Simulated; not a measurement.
**Sn2TeO: one candidate of a structure search**

Where does this trial cell of Sn2TeO go when cell and atoms are let free?

Computed with an electronic-structure code (DFT PBE, scalar-relativistic, plane waves, PAW, unless a step's input says otherwise).

### 1 The starting structure

It takes space group P4/mmm (No. 123, tetragonal). The conventional cell has a = 4.222 Å, b = 4.222 Å, c = 5.689 Å, α = 90.00°, β = 90.00°, γ = 90.00°. Sn (site symmetry 4/mmm) has 2 O at 2.84 Å and 4 Te at 2.99 Å as nearest neighbours. Sn (site symmetry 4/mmm) is surrounded by 2 Te at 2.84 Å and 4 O at 2.99 Å. Te (site symmetry 4/mmm) has 6 Sn at 2.84 to 2.99 Å as nearest neighbours. O (site symmetry 4/mmm) has 6 Sn at 2.84 to 2.99 Å as nearest neighbours.

Structure file:

```
CELL_PARAMETERS angstrom
4.22202 0.00000 0.00000
0.00000 4.22202 0.00000
0.00000 0.00000 5.68935
ATOMIC_POSITIONS crystal
Sn 0.00000 0.00000 0.00000
Sn 0.50000 0.50000 0.50000
Te 0.50000 0.50000 0.00000
O 0.00000 0.00000 0.50000
```

The cell is invented: random cell by space group and Wyckoff sites (P4/mmm, No. 123). The dimensions are guesses.

### 2 Probe: one point on a coarse mesh

input.yaml reads:

```yaml
crystal:
  lattice:
    - [4.22202094, 0.0, 0.0]
    - [0.0, 4.22202094, 0.0]
    - [0.0, 0.0, 5.68935414]
  atoms:
    - { symbol: Sn, position: [0.0, 0.0, 0.0] }
    - { symbol: Sn, position: [0.5, 0.5, 0.5] }
    - { symbol: Te, position: [0.5, 0.5, 0.0] }
    - { symbol: O, position: [0.0, 0.0, 0.5] }
basis:
  ecutwfc: 420
kpoints:
  mp_grid: { grid: [4, 4, 4] }
hamiltonian:
  xc: pbe
scf:
  occupations: { method: gaussian, width: 0.1 }
  lower_state_search: "off"
output:
  forces: true
  stress: true
  eigenvalues: true
```

Started as:

```sh
$ dft run input.yaml --threads 1 --pin off --max-ram 2048MiB --backend cpu --events-out ev --progress --plain --runs-dir out
```

The log of the run, cut to the lines that bear on the results:

```text
Warning: RAYON_NUM_THREADS=1 ignored (pool sized by the plan → 1); use --threads N
[...]
Pseudopotentials: kind: paw
Pseudopotential: Sn, paw, valence charge 14, recommended cutoff 420 eV (normal), Sn.paw
Pseudopotential: Te, paw, valence charge 16, recommended cutoff 420 eV (normal), Te.paw
Pseudopotential: O, paw, valence charge 6, recommended cutoff 420 eV (normal), O.paw
Functional definition: PBE
[...]
Crystal: 4 atoms, lattice volume = 101.415 Å³
Basis set: ecut = 420 eV, 1959 PW (Γ), exchange–correlation on 60×60×80 points (8 copies of the dense FFT grid, shifted against one another)
Bands: 30, of which v1, the nominal top of the filled ones, is band 25 counted from 1 (24 counted from 0)
Symmetry: 16 space group operations
[...]
SCF converged after 7 iterations
Free energy (F): -19593.489633 eV
[...]
E sigma→0 (E₀):  -19593.485347 eV
Entropy (-TS):   -0.008573 eV (-2.143 meV/atom)
Fermi energy:    9.268844 eV
[...]
--- Forces (eV/Å), atoms counted from 1 ---
  atom   1  Sn     0.00000000     0.00000000     0.00000000
  atom   2  Sn     0.00000000    -0.00000000     0.00000000
  atom   3  Te    -0.00000000    -0.00000000     0.00000000
  atom   4  O     -0.00000000    -0.00000000     0.00000000
[...]
--- Stress (GPa, compression-positive) ---
       -0.740733       0.000000       0.000000
        0.000000      -0.740733       0.000000
        0.000000       0.000000       3.848563
  P = ⅓ Tr σ = 0.7890 GPa (7.890 kbar)
--- Band table (eV; the first three rows and the last of 18) ---
[...]
```

Run time: 3.3 s. Hardware: 1 thread of Arm Neoverse V1, shared host; peak memory 0.36 GiB.

The probe gives pressure 0.8 GPa, largest force 0.00 eV/Å, gap on this mesh none (metal). A guess like this is first relaxed loosely on the coarse mesh.

### 3 Coarse relaxation

input.yaml: that of step 2 with these lines changed.

```diff
@@ -23 +23,6 @@
   eigenvalues: true
+relax:
+  adjacent_minimum: "off"
+  f_tol: 0.04
+  max_steps: 70
+  cell: { stress_tol: 0.4 }
```

Started as:

```sh
$ dft run input.yaml --threads 1 --pin off --max-ram 2048MiB --backend cpu --events-out ev --progress --plain --runs-dir out
```

The log of the run:

```text
Warning: RAYON_NUM_THREADS=1 ignored (pool sized by the plan → 1); use --threads N
Engine: dft, aarch64-unknown-linux-gnu
[... 5 set-up lines as earlier in the session ...]
  parameter kappa = 0.804
  parameter beta = 0.06672455060314922
  exchange = pbe_x(kappa = kappa, mu = beta*pi^2/3)
  correlation = pbe_c(beta = beta)
Crystal: 4 atoms, lattice volume = 101.415 Å³
Basis set: ecut = 420 eV, 1959 PW (Γ), exchange–correlation on 60×60×80 points (8 copies of the dense FFT grid, shifted against one another)
Bands: 30, of which v1, the nominal top of the filled ones, is band 25 counted from 1 (24 counted from 0)
[... 1 set-up line as earlier in the session ...]
Space group: P4/mmm (ITA 123), of the structure as read, at distance tolerance 4.7e-5 Å
k-points: 18 of 64
Non-local potential: Sn, projectors of the file, l = 0: 2, l = 1: 2, l = 2: 2, l = 3: 2
Non-local potential: Te, projectors of the file, l = 0: 2, l = 1: 2, l = 2: 2, l = 3: 2
Non-local potential: O, projectors of the file, l = 0: 2, l = 1: 2, l = 2: 1
PAW form: soft (Blöchl's): semilocal exchange-correlation on the pseudo side does not see the compensation charge
PAW one-centre angular grid: Sn, 590 points (default); XC on 64 Gauss nodes
PAW one-centre angular grid: Te, 590 points (default); XC on 64 Gauss nodes
PAW one-centre angular grid: O, 110 points (default); XC on 64 Gauss nodes
Initial density: superposition of atomic densities (neutral atoms: chi_scale 0, normalization atom), corrected by the library's trained network
Initial wavefunctions: pseudopotential atomic-orbital guess
Functional: x = pbe(κ = 0.804, μ = 0.2195149727645171), c = pbe(β = 0.06672455060314922)
SCF iter   1: F=—  HF=-19593.499748 eV  |F-HF|=—  |Δ(HF+E_count)|=         —  Δρ=6.22e-3  dr2=5.14e-2  ethr=1.77e-3  ⟨swp⟩=7.3  Hψ=2465  notcnv=0
preconditioner: auto → Kerker (q_TF=auto, 2.425 Å⁻¹)  [metal: Δε(μ)=0.162 eV  Ē_g=16.288 eV  σ=0.100 eV  W_gap=0.50  n_scr=28 (ndim 8)  ℏωp=23.3 eV  f_vac=0.003  D(μ)=1.53/eV (n_scr^D=6)]
SCF iter   2: F=—  HF=-19593.492329 eV  |F-HF|=—  |Δ(HF+E_count)|=   7.42e-3  Δρ=3.17e-3  dr2=1.60e-2  ethr=1.03e-4  ⟨swp⟩=1.2  Hψ=690  notcnv=0
preconditioner: auto → Resta (q_TF=auto, 2.425 Å⁻¹)  ε∞=3.0  [insulator: Δε(μ)=0.184 eV  Ē_g=16.290 eV  σ=0.100 eV  W_gap=0.55  n_scr=28 (ndim 8)  ℏωp=23.3 eV  f_vac=0.003  D(μ)=1.60/eV (n_scr^D=6)  ε∞_Penn≈3.0]
SCF iter   3: F=—  HF=-19593.489905 eV  |F-HF|=—  |Δ(HF+E_count)|=   2.42e-3  Δρ=7.04e-4  dr2=4.58e-4  ethr=3.19e-5  ⟨swp⟩=2.1  Hψ=647  notcnv=0  defer=1
SCF iter   4: F=—  HF=-19593.489711 eV  |F-HF|=—  |Δ(HF+E_count)|=   1.94e-4  Δρ=1.98e-4  dr2=6.86e-5  ethr=9.17e-7  ⟨swp⟩=2.0  Hψ=971  notcnv=0
SCF iter   5: F=—  HF=-19593.489632 eV  |F-HF|=—  |Δ(HF+E_count)|=   7.90e-5  Δρ=4.87e-5  dr2=3.53e-6  ethr=1.37e-7  ⟨swp⟩=2.0  Hψ=661  notcnv=0
SCF iter   6: F=—  HF=-19593.489633 eV  |F-HF|=—  |Δ(HF+E_count)|=   1.25e-6  Δρ=1.65e-5  dr2=2.52e-7  ethr=7.06e-9  ⟨swp⟩=2.8  Hψ=992  notcnv=0
SCF iter   7: F=-19593.489633 eV  HF=-19593.489633 eV  |F-HF|=6.13e-9  |Δ(HF+E_count)|=   8.22e-8  Δρ=4.00e-6  dr2=1.71e-8  ethr=2.00e-10  ⟨swp⟩=8.7  Hψ=2654  notcnv=0
SCF 1 converged in 7 iterations: F = -19593.489633 eV  dr2 = 1.71e-8
relax step   1: F+E_penalty+E_count = -19593.48963346 eV  Δ(F+E_penalty+E_count) = +0.000e0 eV  max|allowed force component| = 6.158e-29 eV/Å  Δτ_max = 0.0000 Å  P = +0.789 GPa  Ω = 101.415 Å³  (7 SCF iters, dr2 threshold 1.00e-7 eV, accepted)
Crystal: 4 atoms, lattice volume = 103.517 Å³
Basis set: ecut = 420 eV, 1963 PW (Γ), exchange–correlation on 60×60×80 points (8 copies of the dense FFT grid, shifted against one another)
Initial density: handed on by an earlier stage of this run
Initial wavefunctions: those handed on with the density
iter 1 solved again at ethr=2.62e-5 eV; its pass at ethr=3.10e-3 eV (dr2=1.31e-2 eV) is discarded
SCF iter   1: F=—  HF=-19593.577479 eV  |F-HF|=—  |Δ(HF+E_count)|=         —  Δρ=3.37e-3  dr2=1.37e-2  ethr=2.62e-5  ⟨swp⟩=2.0  Hψ=3148  notcnv=0
preconditioner: auto → Kerker (q_TF=auto, 2.417 Å⁻¹)  [metal: Δε(μ)=0.176 eV  Ē_g=16.204 eV  σ=0.100 eV  W_gap=0.50  n_scr=28 (ndim 8)  ℏωp=23.1 eV  f_vac=0.003  D(μ)=0.75/eV (n_scr^D=2)]
SCF iter   2: F=—  HF=-19593.575643 eV  |F-HF|=—  |Δ(HF+E_count)|=   1.84e-3  Δρ=2.10e-3  dr2=6.35e-3  ethr=2.62e-5  ⟨swp⟩=1.0  Hψ=540  notcnv=0
preconditioner: auto → Resta (q_TF=auto, 2.417 Å⁻¹)  ε∞=3.0  [insulator: Δε(μ)=0.191 eV  Ē_g=16.203 eV  σ=0.100 eV  W_gap=0.51  n_scr=28 (ndim 8)  ℏωp=23.1 eV  f_vac=0.003  D(μ)=0.77/eV (n_scr^D=2)  ε∞_Penn≈3.0]
SCF iter   3: F=—  HF=-19593.574132 eV  |F-HF|=—  |Δ(HF+E_count)|=   1.51e-3  Δρ=2.98e-4  dr2=9.39e-5  ethr=1.27e-5  ⟨swp⟩=2.0  Hψ=669  notcnv=0
SCF iter   4: F=—  HF=-19593.574085 eV  |F-HF|=—  |Δ(HF+E_count)|=   4.74e-5  Δρ=9.88e-5  dr2=1.03e-5  ethr=1.88e-7  ⟨swp⟩=2.1  Hψ=851  notcnv=0
SCF iter   5: F=—  HF=-19593.574089 eV  |F-HF|=—  |Δ(HF+E_count)|=   3.93e-6  Δρ=2.64e-5  dr2=9.23e-7  ethr=2.05e-8  ⟨swp⟩=2.0  Hψ=800  notcnv=0
SCF iter   6: F=-19593.574089 eV  HF=-19593.574089 eV  |F-HF|=1.49e-8  |Δ(HF+E_count)|=   2.95e-7  Δρ=4.46e-6  dr2=2.24e-8  ethr=8.00e-10  ⟨swp⟩=7.2  Hψ=2435  notcnv=0
SCF 2 converged in 6 iterations: F = -19593.574089 eV  dr2 = 2.24e-8
relax step   2: F+E_penalty+E_count = -19593.57408913 eV  Δ(F+E_penalty+E_count) = -8.446e-2 eV  max|allowed force component| = 3.234e-29 eV/Å  Δτ_max = 0.0000 Å  P = +0.071 GPa  Ω = 103.517 Å³  energy of the carried Pulay correction = -2.082e-3 eV  (6 SCF iters, dr2 threshold 4.00e-7 eV, accepted)
Crystal: 4 atoms, lattice volume = 102.713 Å³
Basis set: ecut = 420 eV, 1989 PW (Γ), exchange–correlation on 60×60×80 points (8 copies of the dense FFT grid, shifted against one another)
iter 1 solved again at ethr=1.64e-5 eV; its pass at ethr=3.10e-3 eV (dr2=8.21e-3 eV) is discarded
SCF iter   1: F=—  HF=-19593.576911 eV  |F-HF|=—  |Δ(HF+E_count)|=         —  Δρ=1.77e-3  dr2=9.19e-3  ethr=1.64e-5  ⟨swp⟩=2.0  Hψ=3154  notcnv=0
preconditioner: auto → Kerker (q_TF=auto, 2.420 Å⁻¹)  [metal: Δε(μ)=0.088 eV  Ē_g=16.264 eV  σ=0.100 eV  W_gap=0.46  n_scr=28 (ndim 8)  ℏωp=23.2 eV  f_vac=0.002  D(μ)=1.04/eV (n_scr^D=2)]
SCF iter   2: F=—  HF=-19593.575879 eV  |F-HF|=—  |Δ(HF+E_count)|=   1.03e-3  Δρ=1.23e-3  dr2=5.71e-3  ethr=1.64e-5  ⟨swp⟩=1.0  Hψ=540  notcnv=0
SCF iter   3: F=—  HF=-19593.574258 eV  |F-HF|=—  |Δ(HF+E_count)|=   1.62e-3  Δρ=3.20e-4  dr2=7.51e-4  ethr=1.14e-5  ⟨swp⟩=2.0  Hψ=642  notcnv=0
SCF iter   4: F=—  HF=-19593.574054 eV  |F-HF|=—  |Δ(HF+E_count)|=   2.05e-4  Δρ=1.12e-4  dr2=6.20e-5  ethr=1.50e-6  ⟨swp⟩=2.0  Hψ=673  notcnv=0
SCF iter   5: F=—  HF=-19593.574044 eV  |F-HF|=—  |Δ(HF+E_count)|=   9.75e-6  Δρ=4.60e-5  dr2=6.73e-6  ethr=1.24e-7  ⟨swp⟩=2.2  Hψ=737  notcnv=0
SCF iter   6: F=—  HF=-19593.574043 eV  |F-HF|=—  |Δ(HF+E_count)|=   1.05e-6  Δρ=1.69e-5  dr2=5.28e-7  ethr=1.35e-8  ⟨swp⟩=2.7  Hψ=910  notcnv=0
SCF iter   7: F=-19593.574043 eV  HF=-19593.574043 eV  |F-HF|=7.25e-9  |Δ(HF+E_count)|=   1.07e-8  Δρ=3.89e-6  dr2=1.62e-8  ethr=8.00e-10  ⟨swp⟩=6.9  Hψ=2372  notcnv=0
SCF 3 converged in 7 iterations: F = -19593.574043 eV  dr2 = 1.62e-8
relax step   3: F+E_penalty+E_count = -19593.57404300 eV  Δ(F+E_penalty+E_count) = +4.613e-5 eV  max|allowed force component| = 5.571e-30 eV/Å  Δτ_max = 0.0000 Å  P = +0.632 GPa  Ω = 102.713 Å³  energy of the carried Pulay correction = -1.379e-3 eV  (7 SCF iters, dr2 threshold 4.00e-7 eV, rejected (line search))
Crystal: 4 atoms, lattice volume = 103.982 Å³
iter 1 solved again at ethr=8.69e-6 eV; its pass at ethr=3.10e-3 eV (dr2=4.34e-3 eV) is discarded
SCF iter   1: F=—  HF=-19593.583597 eV  |F-HF|=—  |Δ(HF+E_count)|=         —  Δρ=1.15e-3  dr2=4.72e-3  ethr=8.69e-6  ⟨swp⟩=2.1  Hψ=3133  notcnv=0
preconditioner: auto → Kerker (q_TF=auto, 2.415 Å⁻¹)  [metal: Δε(μ)=0.109 eV  Ē_g=16.201 eV  σ=0.100 eV  W_gap=0.45  n_scr=28 (ndim 8)  ℏωp=23.0 eV  f_vac=0.005  D(μ)=0.95/eV (n_scr^D=2)]
SCF iter   2: F=—  HF=-19593.583117 eV  |F-HF|=—  |Δ(HF+E_count)|=   4.80e-4  Δρ=8.28e-4  dr2=3.00e-3  ethr=8.69e-6  ⟨swp⟩=1.0  Hψ=540  notcnv=0
SCF iter   3: F=—  HF=-19593.582316 eV  |F-HF|=—  |Δ(HF+E_count)|=   8.01e-4  Δρ=2.39e-4  dr2=4.15e-4  ethr=5.99e-6  ⟨swp⟩=2.0  Hψ=635  notcnv=0
SCF iter   4: F=—  HF=-19593.582202 eV  |F-HF|=—  |Δ(HF+E_count)|=   1.14e-4  Δρ=7.00e-5  dr2=2.23e-5  ethr=8.31e-7  ⟨swp⟩=2.0  Hψ=686  notcnv=0
SCF iter   5: F=—  HF=-19593.582168 eV  |F-HF|=—  |Δ(HF+E_count)|=   3.47e-5  Δρ=2.87e-5  dr2=2.48e-6  ethr=4.45e-8  ⟨swp⟩=2.3  Hψ=780  notcnv=0
SCF iter   6: F=—  HF=-19593.582165 eV  |F-HF|=—  |Δ(HF+E_count)|=   2.11e-6  Δρ=1.07e-5  dr2=2.06e-7  ethr=4.95e-9  ⟨swp⟩=2.0  Hψ=864  notcnv=0
SCF iter   7: F=—  HF=-19593.582165 eV  |F-HF|=—  |Δ(HF+E_count)|=   9.01e-9  Δρ=2.66e-6  dr2=8.38e-9  ethr=4.12e-10  ⟨swp⟩=2.1  Hψ=896  notcnv=0
SCF iter   8: F=-19593.582165 eV  HF=-19593.582165 eV  |F-HF|=2.47e-10  |Δ(HF+E_count)|=   3.43e-9  Δρ=5.95e-7  dr2=4.13e-10  ethr=5.12e-12  ⟨swp⟩=5.5  Hψ=2103  notcnv=0
SCF 4 converged in 8 iterations: F = -19593.582165 eV  dr2 = 4.13e-10
relax step   4: F+E_penalty+E_count = -19593.58216540 eV  Δ(F+E_penalty+E_count) = -8.076e-3 eV  max|allowed force component| = 7.036e-29 eV/Å  Δτ_max = 0.0000 Å  P = -0.123 GPa  Ω = 103.982 Å³  energy of the carried Pulay correction = -2.545e-3 eV  (8 SCF iters, accepted)
Basis set: ecut = 420 eV, 1989 PW (Γ), exchange–correlation on 60×60×90 points (8 copies of the dense FFT grid, shifted against one another)
Initial wavefunctions: pseudopotential atomic-orbital guess (no wavefunctions were taken with the density)
iter 1 solved again at ethr=4.34e-7 eV; its pass at ethr=3.10e-3 eV (dr2=2.17e-4 eV) is discarded
SCF iter   1: F=—  HF=-19593.587000 eV  |F-HF|=—  |Δ(HF+E_count)|=         —  Δρ=3.07e-4  dr2=1.41e-5  ethr=4.34e-7  ⟨swp⟩=3.2  Hψ=3990  notcnv=0
preconditioner: auto → Kerker (q_TF=auto, 2.415 Å⁻¹)  [metal: Δε(μ)=0.129 eV  Ē_g=16.202 eV  σ=0.100 eV  W_gap=0.48  n_scr=28 (ndim 8)  ℏωp=23.0 eV  f_vac=0.003  D(μ)=0.92/eV (n_scr^D=2)]
SCF iter   2: F=—  HF=-19593.587242 eV  |F-HF|=—  |Δ(HF+E_count)|=   2.42e-4  Δρ=1.53e-4  dr2=2.50e-6  ethr=2.83e-8  ⟨swp⟩=2.0  Hψ=717  notcnv=0
SCF iter   3: F=—  HF=-19593.587337 eV  |F-HF|=—  |Δ(HF+E_count)|=   9.47e-5  Δρ=1.71e-5  dr2=1.12e-7  ethr=5.00e-9  ⟨swp⟩=2.0  Hψ=719  notcnv=0
SCF iter   4: F=—  HF=-19593.587338 eV  |F-HF|=—  |Δ(HF+E_count)|=   7.70e-7  Δρ=2.04e-6  dr2=2.24e-8  ethr=2.23e-10  ⟨swp⟩=2.0  Hψ=716  notcnv=0
SCF iter   5: F=—  HF=-19593.587338 eV  |F-HF|=—  |Δ(HF+E_count)|=   3.41e-9  Δρ=8.99e-7  dr2=3.72e-9  ethr=4.49e-11  ⟨swp⟩=1.9  Hψ=609  notcnv=0
SCF iter   6: F=-19593.587338 eV  HF=-19593.587338 eV  |F-HF|=1.53e-10  |Δ(HF+E_count)|=  7.75e-10  Δρ=3.09e-7  dr2=2.67e-10  ethr=5.12e-12  ⟨swp⟩=5.6  Hψ=2094  notcnv=0
SCF 5 converged in 6 iterations: F = -19593.587338 eV  dr2 = 2.67e-10
relax step   5: F+E_penalty+E_count = -19593.58733767 eV  Δ(F+E_penalty+E_count) = -5.172e-3 eV  max|allowed force component| = 3.353e-29 eV/Å  Δτ_max = 0.0000 Å  P = -0.064 GPa  Ω = 103.982 Å³  stress off target by 3.39e-1 GPa  SCF on the basis re-selected at this cell (its energy is not comparable with the rows above)  (6 SCF iters)
basis re-selected at this cell: Δ(F+E_penalty+E_count) = -5.172e-3 eV, ΔP = +0.059 GPa vs the last step (what re-selecting the basis moved, of the pressure what is left beyond the Pulay correction that the steps carried, after the strain that the cell walked since its last selection, with what the two solves' SCF thresholds leave and, on support functions, any second-order correction that the steps lacked; it is no measure of the basis error at this ecutwfc). The dense FFT grid was sized anew with the basis: this SCF ran on 30×30×45 points, the steps before it on 30×30×40, so part of this shift can come from that change (see relax.cell in the input reference). This SCF's stress stands 3.39e-1 GPa from its target on what of the cell is left free (relax.cell.stress_tol is 4.00e-1 GPa) and its largest allowed force component is 3.35e-29 eV/Å (relax.f_tol is 4.00e-2 eV/Å): within both
SCF converged after 6 iterations
Free energy (F): -19593.587338 eV
Harris-Foulkes:  -19593.587338 eV  (|F-HF|=1.53e-10)
Internal energy: -19593.582764 eV  (E = F + TS)
E sigma→0 (E₀):  -19593.585051 eV
Entropy (-TS):   -0.004574 eV (-1.143 meV/atom)
Fermi energy:    8.731368 eV
--- Per-component energies (eV) ---
  E_band       = -490.895933
  E_kinetic    = 719.710895
  E_local      = -3530.085842  (includes V_loc(G=0)·N_el)
  E_nonlocal   = -327.919732
  E_hartree    = 2075.101417
  E_xc         = -963.217274
  E_vxc        = -389.409446  (∫ρ·V_xc dr)
  E_paw        = -13084.819689  (= ΣΔE_a)
  E_vpaw       = -1113.396898  (= ΣTr[D̂ρ^β])
  E_aug_tail   = 0.002059  (compensation charges beyond the density's cutoff)
  E_ewald      = -4482.354599
  E_smearing   = -0.004574  (= −TS)
  E_closure    = 0.000000  (closes the sum)
  Σ components = -19593.587338   (vs F -19593.587338, Δ=0.00e0)
--- Forces (eV/Å), atoms counted from 1 ---
  atom   1  Sn    -0.00000000     0.00000000     0.00000000
  atom   2  Sn     0.00000000     0.00000000     0.00000000
  atom   3  Te     0.00000000    -0.00000000     0.00000000
  atom   4  O     -0.00000000     0.00000000     0.00000000
  max |Σ_I F_I| component: 4.26e-29 eV/Å
--- Stress (GPa, compression-positive) ---
       -0.265817       0.000000       0.000000
        0.000000      -0.265817       0.000000
        0.000000       0.000000       0.339203
  P = ⅓ Tr σ = -0.0641 GPa (-0.641 kbar)
--- Band table (eV; the first three rows and the last of 18) ---
  k-point 0: bands = ["-28.7382", "-28.7298", "-28.7129", "-28.7058", "-28.7058", "-13.2231", "-13.2148", "-13.2007", "-13.1841", "-13.1841", "-13.0901", "-13.0541", "-13.0541", "-13.0317", "-12.9940", "-7.5498", "-4.3590", "2.4324", "3.2615", "4.0001", "5.0411", "5.0411", "6.8407", "6.8407", "6.9120", "11.4483", "11.7238", "12.5733", "12.5733", "14.0856"]
  k-point 1: bands = ["-28.7382", "-28.7298", "-28.7127", "-28.7058", "-28.7058", "-13.2231", "-13.2147", "-13.1987", "-13.1837", "-13.1837", "-13.0907", "-13.0547", "-13.0547", "-13.0317", "-12.9940", "-7.5418", "-4.3694", "1.5301", "3.7139", "4.9268", "5.1276", "5.1276", "6.7285", "6.7285", "7.4397", "10.7994", "11.5346", "12.2277", "12.2277", "12.6393"]
  k-point 2: bands = ["-28.7382", "-28.7298", "-28.7126", "-28.7058", "-28.7058", "-13.2231", "-13.2147", "-13.1967", "-13.1834", "-13.1834", "-13.0914", "-13.0553", "-13.0553", "-13.0317", "-12.9941", "-7.5337", "-4.3801", "1.1092", "3.5577", "5.2283", "5.2283", "6.6011", "6.6011", "6.9459", "7.2122", "10.0680", "11.0126", "11.6345", "11.9912", "11.9912"]
  k-point 17: bands = ["-28.7393", "-28.7258", "-28.7111", "-28.7063", "-28.7063", "-13.2661", "-13.1880", "-13.1880", "-13.1849", "-13.1730", "-13.0814", "-13.0591", "-13.0591", "-13.0114", "-13.0098", "-7.4114", "-2.8615", "1.8077", "1.8546", "2.9750", "2.9750", "5.4929", "5.4929", "7.3870", "8.4938", "9.9222", "10.3221", "10.7403", "10.7403", "15.4695"]
--- Relaxed structure (4 steps of the walk, 3 accepted, 1 SCFs on fresh bases) ---
  F+E_penalty+E_count = -19593.58733767 eV   max|allowed force component| = 3.353e-29 eV/Å   (the final SCF, on the basis selected at the relaxed cell)
  cell:  # Å, volume = 103.9816 Å³
    - [4.162221003734336, 0.0, 0.0]
    - [0.0, 4.162221003734336, 0.0]
    - [0.0, 0.0, 6.002143653879124]
  atoms:
    - { symbol: Sn, position: [3.563773819304004e-37, 2.2273586370650025e-38, 0.0] }
    - { symbol: Sn, position: [0.5, 0.5, 0.5] }
    - { symbol: Te, position: [0.5, 0.5, 0.0] }
    - { symbol: O, position: [-1.4255095277216016e-36, -3.3410379555975042e-37, 0.5] }
```

It took 19 s on 1 thread of Arm Neoverse V1, shared host; peak memory 0.38 GiB.

Step by step:

```
step  energy from step 1 (eV/cell)  largest force component (eV/Å)  pressure (GPa)  volume (Å³)
   1                        0.0000                          0.0000            0.79       101.42
   2                       -0.0845                          0.0000            0.07       103.52
   3                       -0.0844                          0.0000            0.63       102.71
   4                       -0.0925                          0.0000           -0.12       103.98
   5                       -0.0977                          0.0000           -0.06       103.98
```

Step 1 is the start. Step 5 repeats the geometry before it on a plane-wave basis chosen anew for that cell, so its energy need not be comparable with the rows above. Step 3 was tried and not accepted.

|  | before | after | change |
| --- | --- | --- | --- |
| a (Å) | 4.222 | 4.162 | -1.4 % |
| b (Å) | 4.222 | 4.162 | -1.4 % |
| c (Å) | 5.689 | 6.002 | +5.5 % |
| volume (Å³/atom) | 25.35 | 26.00 | +2.5 % |
| shortest distance (Å) | 2.845 | 2.943 | +3.5 % |
| space group (0.01 Å) | P4/mmm | P4/mmm | same |

Forces and stress were held to the start's 16 operations: a distortion of lower symmetry was not tested.

[end of part 1 of 3]
